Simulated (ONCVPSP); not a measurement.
**F: generating and testing an ONCV potential**

Aim: build the potential from the settings below, then test how well it stands in for the atom: other configurations, scattering, ghost states and the plane-wave cutoff that it needs.

Method: ONCVPSP 4.0.1.1 (patched build), PBE, scalar-relativistic.

## 1. Settings

Typed settings, in words:

| Quantity | Value |
| --- | --- |
| element | fluorine (F, Z = 9) |
| type | optimised norm-conserving Vanderbilt (ONCV) |
| frozen core | [He] |
| valence charge | 7 |
| reference configuration | 2s2 2p5 |
| partial waves | 2s: rc 0.65 bohr, ncon 5, nbas 9, qcut 11 1/bohr, 2 projectors, debl 2.4 Ha; 2p: rc 0.85 bohr, ncon 4, nbas 8, qcut 10.1 1/bohr, 2 projectors, debl 1 Ha; d scattering state at 0.22 Ha: rc 0.75 bohr, ncon 3, nbas 7, qcut 15.2 1/bohr, 3 projectors, debl 0.7 Ha |
| local potential | polynomial inside 0.65 bohr (lpopt 2, dvloc0 6 Ha) |
| core correction | not asked for |

The nodes and maxima of the atom's own shells, from an earlier all-electron run, set the scale for the radii.

All-electron outer shells of the reference configuration (PBE, scalar-relativistic, ld1.x):

```json
{"shell": "1s", "level (eV)": "-663.37", "outermost node (bohr)": "–", "outermost maximum (bohr)": "0.11"}
{"shell": "2s", "level (eV)": "-29.90", "outermost node (bohr)": "0.24", "outermost maximum (bohr)": "0.76"}
{"shell": "2p", "level (eV)": "-11.11", "outermost node (bohr)": "–", "outermost maximum (bohr)": "0.71"}
```

## 2. The generation run

The input, F.dat:

```
# ATOM AND REFERENCE CONFIGURATION
# atsym  z   nc   nv     iexc    psfile
  F 9.00    1    2        4      upf
#
#   n    l    f
    1    0    2.00
    2    0    2.00
    2    1    5.00
#
# PSEUDOPOTENTIAL AND OPTIMIZATION
# lmax
    2
#
#   l,   rc,      ep,       ncon, nbas, qcut
    0    0.65    0.00    5    9   11.00
    1    0.85    0.00    4    8   10.10
    2    0.75    0.22    3    7   15.20
#
# LOCAL POTENTIAL
# lloc, lpopt,  rc(5),   dvloc0
    4    2    0.65    6.00
#
# VANDERBILT-KLEINMAN-BYLANDER PROJECTORs
# l, nproj, debl
    0    2    2.40
    1    2    1.00
    2    3    0.70
#
# MODEL CORE CHARGE
# icmod, fcfact, rcfact
    0    0.00    0.00
#
# LOG DERIVATIVE ANALYSIS
# epsh1, epsh2, depsh
   -3.00    5.00    0.02
#
# OUTPUT GRID
# rlmax, drl
    6.00    0.01
#
# TEST CONFIGURATIONS
# ncnf
    4
# nvcnf
#   n    l    f
    2
    2    0    2.00
    2    1    4.00
#
    2
    2    0    2.00
    2    1    3.00
#
    2
    2    0    2.00
    2    1    2.00
#
    2
    2    0    2.00
    2    1    1.00
#
```

On the command line:

```sh
$ oncvpsp.x < F.dat > F.out
```

The output, F.out (without the consistency checks and plot data):

```text
ONCVPSP  (Optimized Norm-Conservinng Vanderbilt PSeudopotential)
scalar-relativistic version 4.0.1.1, modified

#   n    l    f        energy (Ha)
    1    0    2.00    -2.4378532E+01
    2    0    2.00    -1.0987895E+00
    2    1    5.00    -4.0834358E-01

Reference configufation results
  iterations    20
  all-electron total energy (Ha)   -9.97443626D+01

Begin loop to  construct optimized pseudo wave functions
and semi-local pseudopoentials for all angular momenta

   Wellstate for l =  0  n =  3
     eigenvalue =   1.3012
     asymptotic potential =   1.8012
     half-point radius =  2.1018

Calculating optimized projector #   1

 for l=   0

    Fraction of norm inside rc  0.221520
    Optimizing pswf for qcut=  10.99 a_B^-1,  ecut=  60.37 Ha
    Residual kinetic energy error=  4.55D-04 Ha

    Energy error per electron        Cutoff
         Ha          eV             Ha
         0.01000     0.27211       39.51
         0.00100     0.02721       55.21
         0.00010     0.00272      113.34
         0.00001     0.00027      473.68

Calculating optimized projector #   2

 for l=   0

    Fraction of norm inside rc  0.060158
    Optimizing pswf for qcut=  10.99 a_B^-1,  ecut=  60.37 Ha
    Residual kinetic energy error=  1.01D-03 Ha

    Energy error per electron        Cutoff
         Ha          eV             Ha
         0.01000     0.27211       31.77
         0.00100     0.02721       64.62
         0.00010     0.00272      533.75
         0.00001     0.00027      679.13

   Wellstate for l =  1  n =  3
     eigenvalue =   0.5917
     asymptotic potential =   1.0917
     half-point radius =  3.7726

Calculating optimized projector #   1

 for l=   1

    Fraction of norm inside rc  0.418526
    Optimizing pswf for qcut=  10.11 a_B^-1,  ecut=  51.14 Ha
    Residual kinetic energy error=  3.57D-03 Ha

    Energy error per electron        Cutoff
         Ha          eV             Ha
         0.01000     0.27211       44.14
         0.00100     0.02721      103.96
         0.00010     0.00272      270.01
         0.00001     0.00027      321.74

Calculating optimized projector #   2

 for l=   1

    Fraction of norm inside rc  0.081883
    Optimizing pswf for qcut=  10.11 a_B^-1,  ecut=  51.14 Ha
    Residual kinetic energy error=  9.99D-04 Ha

    Energy error per electron        Cutoff
         Ha          eV             Ha
         0.01000     0.27211       36.27
         0.00100     0.02721       51.08
         0.00010     0.00272      103.81
         0.00001     0.00027      348.91

   Wellstate for l =  2  n =  3
     eigenvalue =   0.2200
     asymptotic potential =   0.7200
     half-point radius = 10.7854

   Wellstate for l =  2  n =  4
     eigenvalue =   0.9200
     asymptotic potential =   1.4200
     half-point radius =  6.0461

   Wellstate for l =  2  n =  5
     eigenvalue =   1.6200
     asymptotic potential =   2.1200
     half-point radius =  5.6991

Calculating optimized projector #   1

 for l=   2

    Fraction of norm inside rc  0.000052
    Optimizing pswf for qcut=  15.20 a_B^-1,  ecut= 115.46 Ha
    Residual kinetic energy error=  3.32D-10 Ha

    Energy error per electron        Cutoff
         Ha          eV             Ha
         0.01000     0.27211        0.58
         0.00100     0.02721        1.76
         0.00010     0.00272        7.58
         0.00001     0.00027       21.29

Calculating optimized projector #   2

 for l=   2

    Fraction of norm inside rc  0.001536
    Optimizing pswf for qcut=  15.20 a_B^-1,  ecut= 115.46 Ha
    Residual kinetic energy error=  1.10D-08 Ha

    Energy error per electron        Cutoff
         Ha          eV             Ha
         0.01000     0.27211        4.31
         0.00100     0.02721       13.84
         0.00010     0.00272       32.20
         0.00001     0.00027       56.84

Calculating optimized projector #   3

 for l=   2

    Fraction of norm inside rc  0.004072
    Optimizing pswf for qcut=  15.20 a_B^-1,  ecut= 115.46 Ha
    Residual kinetic energy error=  3.56D-08 Ha

    Energy error per electron        Cutoff
         Ha          eV             Ha
         0.01000     0.27211        8.12
         0.00100     0.02721       21.70
         0.00010     0.00272       43.90
         0.00001     0.00027       69.08

Construct Vanderbilt / Kleinmman-Bylander projectors

B matrix Hermiticity error, ll=   0
   1   2    1.6329E-04

  Orthonormal projector coefficients  2.4686E+02  7.6776E+00

B matrix Hermiticity error, ll=   1
   1   2    5.2328E-05

  Orthonormal projector coefficients -3.8889E+01 -8.4463E+00

B matrix Hermiticity error, ll=   2
   1   2    4.6087E-08
   1   3   -1.6142E-07
   2   3    4.6810E-07

  Orthonormal projector coefficients -3.6847E+02 -1.0849E+01 -2.1913E+00

Pseudoatom total energy  -24.053736

Diagnostic tests using Vanderbilt-Kleinman-Bylander pseudopotentials
  1 or more projectors used as specified by nproj input data

   l    rcore       rmatch      e in        delta e   norm test  slope test

   0   0.6518857   0.6716784  -1.0987895  -0.0000216   1.0000660   1.0000068
   0   0.6518857   0.6716784   1.3012105   0.0000845   1.0002899   1.0002899

   1   0.8532584   0.8791652  -0.4083436  -0.0000130   1.0000522   1.0000818
   1   0.8532584   0.8791652   0.5916564  -0.0000030   1.0001530   1.0001530

run_diag: lschvkbbe ERROR   1   3   2  60  2.20000000E-01  1.48000000E-01
   2   0.7525286   0.7753770   0.2200000  -0.0720000   2.6617910   2.6412366
run_diag: lschvkbbe ERROR   2   3   2  60  9.20000000E-01  7.78000000E-01
   2   0.7525286   0.7753770   0.9200000  -0.1420000   2.6666724   2.6205526
run_diag: lschvkbbe ERROR   3   3   2  60  1.62000000E+00  1.40800000E+00
   2   0.7525286   0.7753770   1.6200000  -0.2120000   2.6868243   2.6077561

 Testing for bound ghosts
   n   l    E NL Schr. Eq   E Basis Diag.   E Cutoff

   1   0       -1.098811       -0.924858    815.32

   2   1       -0.408357       -0.343858    413.90

 Testing for highly-localized positive-energy ghosts
       l    <radius>/rc     E Basis Diag.   E Cutoff

       0        0.916223      430.196624    815.32  WARNING - GHOST(+)

       0        0.783361      771.946566    815.32  WARNING - GHOST(+)

       2        0.350062       14.859074    601.44  WARNING - GHOST(+)

Test configuration 0

   n   l     f        eae           eps        diff
   1   0  2.0000  -24.37853201
   2   0  2.0000   -1.09878951   -1.09881111   -2.16D-05
   2   1  5.0000   -0.40834358   -0.40835659   -1.30D-05

    Total energies and differences
      AE_ref= -9.97443626D+01  AE_tst= -9.97443626D+01  dif=  0.00D+00
      PS_ref= -2.40537365D+01  PS_tst= -2.40537365D+01  dif= -1.10D-13
      PSP excitation error=  1.10D-13

Test configuration 1

   n   l     f        eae           eps        diff
   1   0  2.0000  -25.14104769
   2   0  2.0000   -1.74146106   -1.74171622   -2.55D-04
   2   1  4.0000   -1.04032161   -1.03985913    4.62D-04

    Total energies and differences
      AE_ref= -9.97443626D+01  AE_tst= -9.90317940D+01  dif=  7.13D-01
      PS_ref= -2.40537365D+01  PS_tst= -2.33412689D+01  dif=  7.12D-01
      PSP excitation error=  1.01D-04

Test configuration 2

   n   l     f        eae           eps        diff
   1   0  2.0000  -26.10145694
   2   0  2.0000   -2.49865894   -2.49857047    8.85D-05
   2   1  3.0000   -1.80083139   -1.79820286    2.63D-03

    Total energies and differences
      AE_ref= -9.97443626D+01  AE_tst= -9.76211871D+01  dif=  2.12D+00
      PS_ref= -2.40537365D+01  PS_tst= -2.19319255D+01  dif=  2.12D+00
      PSP excitation error=  1.36D-03

Test configuration 3

   n   l     f        eae           eps        diff
   1   0  2.0000  -27.24451375
   2   0  2.0000   -3.35182559   -3.34955591    2.27D-03
   2   1  2.0000   -2.67390524   -2.66510495    8.80D-03

    Total energies and differences
      AE_ref= -9.97443626D+01  AE_tst= -9.53928083D+01  dif=  4.35D+00
      PS_ref= -2.40537365D+01  PS_tst= -1.97087009D+01  dif=  4.35D+00
      PSP excitation error=  6.52D-03

Test configuration 4

   n   l     f        eae           eps        diff
   1   0  2.0000  -28.56075320
   2   0  2.0000   -4.28883443   -4.28007134    8.76D-03
   2   1  1.0000   -3.64869436   -3.62511701    2.36D-02

    Total energies and differences
      AE_ref= -9.97443626D+01  AE_tst= -9.22396581D+01  dif=  7.50D+00
      PS_ref= -2.40537365D+01  PS_tst= -1.65706115D+01  dif=  7.48D+00
      PSP excitation error=  2.16D-02
```

Run time: 8 s. Hardware: 1 thread of AMD EPYC 7R43, shared host.

All-electron and pseudo partial waves u(r) = r·R(r), from the program's wave files:

| r (bohr) | 2s AE | 2s PS | 2p AE | 2p PS |
| --- | --- | --- | --- | --- |
| 0.042 | -0.3464 | 0.0382 | 0.0315 | 0.0133 |
| 0.085 | -0.4504 | 0.0809 | 0.1068 | 0.0536 |
| 0.128 | -0.4067 | 0.1301 | 0.2028 | 0.1187 |
| 0.170 | -0.2859 | 0.1860 | 0.3029 | 0.2024 |
| 0.212 | -0.1277 | 0.2506 | 0.4013 | 0.2999 |
| 0.255 | 0.0473 | 0.3261 | 0.4954 | 0.4066 |
| 0.298 | 0.2194 | 0.4097 | 0.5799 | 0.5129 |
| 0.340 | 0.3758 | 0.4964 | 0.6523 | 0.6109 |
| 0.382 | 0.5158 | 0.5845 | 0.7145 | 0.6995 |
| 0.425 | 0.6402 | 0.6732 | 0.7678 | 0.7778 |
| 0.467 | 0.7427 | 0.7555 | 0.8103 | 0.8400 |
| 0.510 | 0.8287 | 0.8320 | 0.8446 | 0.8868 |
| 0.552 | 0.8952 | 0.8957 | 0.8698 | 0.9151 |
| 0.595 | 0.9472 | 0.9472 | 0.8881 | 0.9277 |
| 0.638 | 0.9844 | 0.9844 | 0.8996 | 0.9277 |
| 0.680 | 1.0084 | 1.0083 | 0.9051 | 0.9210 |
| 0.722 | 1.0215 | 1.0215 | 0.9057 | 0.9123 |
| 0.765 | 1.0256 | 1.0256 | 0.9021 | 0.9037 |
| 0.807 | 1.0219 | 1.0218 | 0.8950 | 0.8951 |
| 0.850 | 1.0115 | 1.0114 | 0.8847 | 0.8846 |
| 0.892 | 0.9959 | 0.9958 | 0.8722 | 0.8721 |
| 0.935 | 0.9756 | 0.9755 | 0.8573 | 0.8572 |
| 0.977 | 0.9523 | 0.9522 | 0.8411 | 0.8411 |
| 1.020 | 0.9257 | 0.9256 | 0.8233 | 0.8232 |
| 1.062 | 0.8977 | 0.8976 | 0.8048 | 0.8048 |
| 1.105 | 0.8675 | 0.8675 | 0.7852 | 0.7851 |

## 3. The configuration tests of the same run

The tests as a table, with energies relative to 2s2 2p5.

| valence configuration | charge | ΔE all-electron (eV) | error AE − PS (meV) |
| --- | --- | --- | --- |
| 2s2 2p4 | +1 | 19.390 | +2.7 |
| 2s2 2p3 | +2 | 57.774 | +37 |
| 2s2 2p2 | +3 | 118.412 | +177 |
| 2s2 2p1 | +4 | 204.214 | +588 |

## 4. Scattering by logarithmic derivatives

Taken from the files of the generation run. The phase is arctan(r·R′/R) of the radial function R, unwrapped, with energies in Ha. A pole is an energy at which the radial function vanishes at the test radius. The pseudo phase is shifted by a multiple of π to meet the all-electron one at the reference energy. Levels narrower than the energy grid can be missing from the poles. The last column is the largest difference on the grid between −0.5 and +0.5 Ha.

| channel | radius (bohr) | reference (Ha) | poles AE | poles PS | window around the reference with phases within 0.05 rad (Ha) | largest difference near zero (rad) |
| --- | --- | --- | --- | --- | --- | --- |
| s | 0.66 | -1.10 | none | none | the whole range | 0.000 |
| p | 0.86 | -0.41 | 3.72 | 3.72 | the whole range | 0.000 |
| d | 0.76 | 0.22 | none | none | the whole range | 0.000 |

Phases (rad) along the scan:

```
E (Ha)    d AE    d PS    s AE    s PS
 -2.98   1.044   1.043  -0.102  -0.102
 -2.54   1.022   1.022  -0.214  -0.214
 -2.10   0.998   0.998  -0.326  -0.326
 -1.66   0.971   0.971  -0.433  -0.433
 -1.22   0.942   0.942  -0.534  -0.534
 -0.78   0.909   0.909  -0.628  -0.628
 -0.34   0.872   0.872  -0.715  -0.715
  0.10   0.831   0.831  -0.793  -0.793
  0.54   0.784   0.784  -0.863  -0.863
  0.98   0.731   0.731  -0.926  -0.926
  1.42   0.671   0.671  -0.983  -0.983
  1.86   0.602   0.602  -1.034  -1.034
  2.30   0.524   0.524  -1.079  -1.079
  2.74   0.435   0.435  -1.121  -1.121
  3.18   0.336   0.335  -1.158  -1.158
  3.62   0.224   0.224  -1.192  -1.192
  4.06   0.103   0.102  -1.223  -1.223
  4.50  -0.026  -0.027  -1.251  -1.251
  4.94  -0.159  -0.160  -1.276  -1.277
```

## 5. Plane-wave cutoff and ghosts

From the same output: the cutoffs (Ha) at which the residual kinetic energy of the hardest occupied pseudo-wave falls to 1 and 0.1 mHa per electron are 104 Ha and 270 Ha.

The program's own ghost test: no bound ghost flagged; GHOST(+) flagged for s at 11706.2 eV, s at 21005.7 eV, d at 404.3 eV.

Cutoff (Ha) at which the first wave of each channel reaches a given error (Ha per electron):

```
  error      s      p     d
1.0e-02   39.5   44.1   0.6
3.2e-03   47.7   52.4   0.9
1.0e-03   55.2  104.0   1.8
3.2e-04   64.1  239.1   3.9
1.0e-04  113.3  270.0   7.6
3.2e-05  287.8  290.8  13.3
1.0e-05  473.7  321.7  21.3
```

## 6. Outcome

| quantity | value |
| --- | --- |
| cutoffs for 1 and 0.1 mHa per electron, occupied waves | 104 Ha and 270 Ha |
| bound ghosts | none found |
| GHOST(+) flags | s at 11706 eV, d at 404 eV (1 near or above the test basis's cutoff) |
| largest test error (AE − PS) | +588 meV, for 2s2 2p1 |
| largest phase difference near zero energy, channels read | 0.000 rad |

The worst unpolarised test, 2s2 2p1, is off by 588 meV on 204.2 eV; by total energies transferability rates as fair for so large an energy. That test lies far up in energy; among those under 40 eV, nearer to bonding, the largest error is 2.7 meV. The potential is very hard: the looser tolerance needs 104 Ha. The tighter tolerance needs 270 Ha, and converged work needs a cutoff nearer that. The 2p wave sets it; 2s needs 55 Ha. No bound ghost shows below the valence levels. Near zero energy the phases of the channels with partial waves agree within 0.001 rad. The program also flags highly localised states, GHOST(+) (s, d). All of this concerns the isolated atom, not yet a solid.
